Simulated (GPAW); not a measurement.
## MoSe: band structure with LDA

Crystal: MoSe.

```
CELL_PARAMETERS angstrom
3.50023 0.00000 0.00000
0.00000 3.50023 0.00000
0.00000 0.00000 3.50023
ATOMIC_POSITIONS crystal
Mo 0.00000 0.00000 0.00000
Se 0.50000 0.50000 0.50000
```

The cell was built by a generator and needn't be a form met in nature.

```json
{"Program": "GPAW 26.7.0", "Task": "band structure", "Functional": "LDA", "Potentials or basis": "the program's PAW data sets (release 1.2.1) made for this functional", "Cutoff": "600 eV", "Basis": "pw", "k mesh": "8 × 8 × 8", "Occupations": "fermi-dirac, width 0.05 eV", "Spin": "no spin polarisation", "Maxiter": "150", "Band path": "GXMGRX,MR", "Band points": "80"}
```

```
Pressure                : -32.0 GPa
Band gap along the path : none (metal or under the smearing width)
```

Levels at the corners of the path, in eV from the Fermi level:
```csv
point,band 7,band 8,band 9,band 10,band 11,band 12,band 13,band 14
Γ,-2.08,-1.60,-1.60,-1.60,0.39,0.39,0.39,0.65
X,-2.64,-2.64,-1.56,0.56,1.12,2.44,2.44,3.98
M,-4.66,-2.02,-0.55,-0.49,-0.49,-0.28,1.32,3.25
Γ,-2.08,-1.60,-1.60,-1.60,0.39,0.39,0.39,0.65
R,-5.26,-5.26,1.38,1.38,2.72,2.72,2.72,2.78
X,-2.64,-2.64,-1.56,0.56,1.12,2.44,2.44,3.98
M,-4.66,-2.02,-0.55,-0.49,-0.49,-0.28,1.32,3.25
R,-5.26,-5.26,1.38,1.38,2.72,2.72,2.72,2.78
```

Wall time 20 s on 1 thread of Intel(R) Xeon(R) 6975P-C (Granite Rapids), on a shared host, peak memory 0.26 GiB.

Caveat: the pressure on the cell as given is tens of GPa.
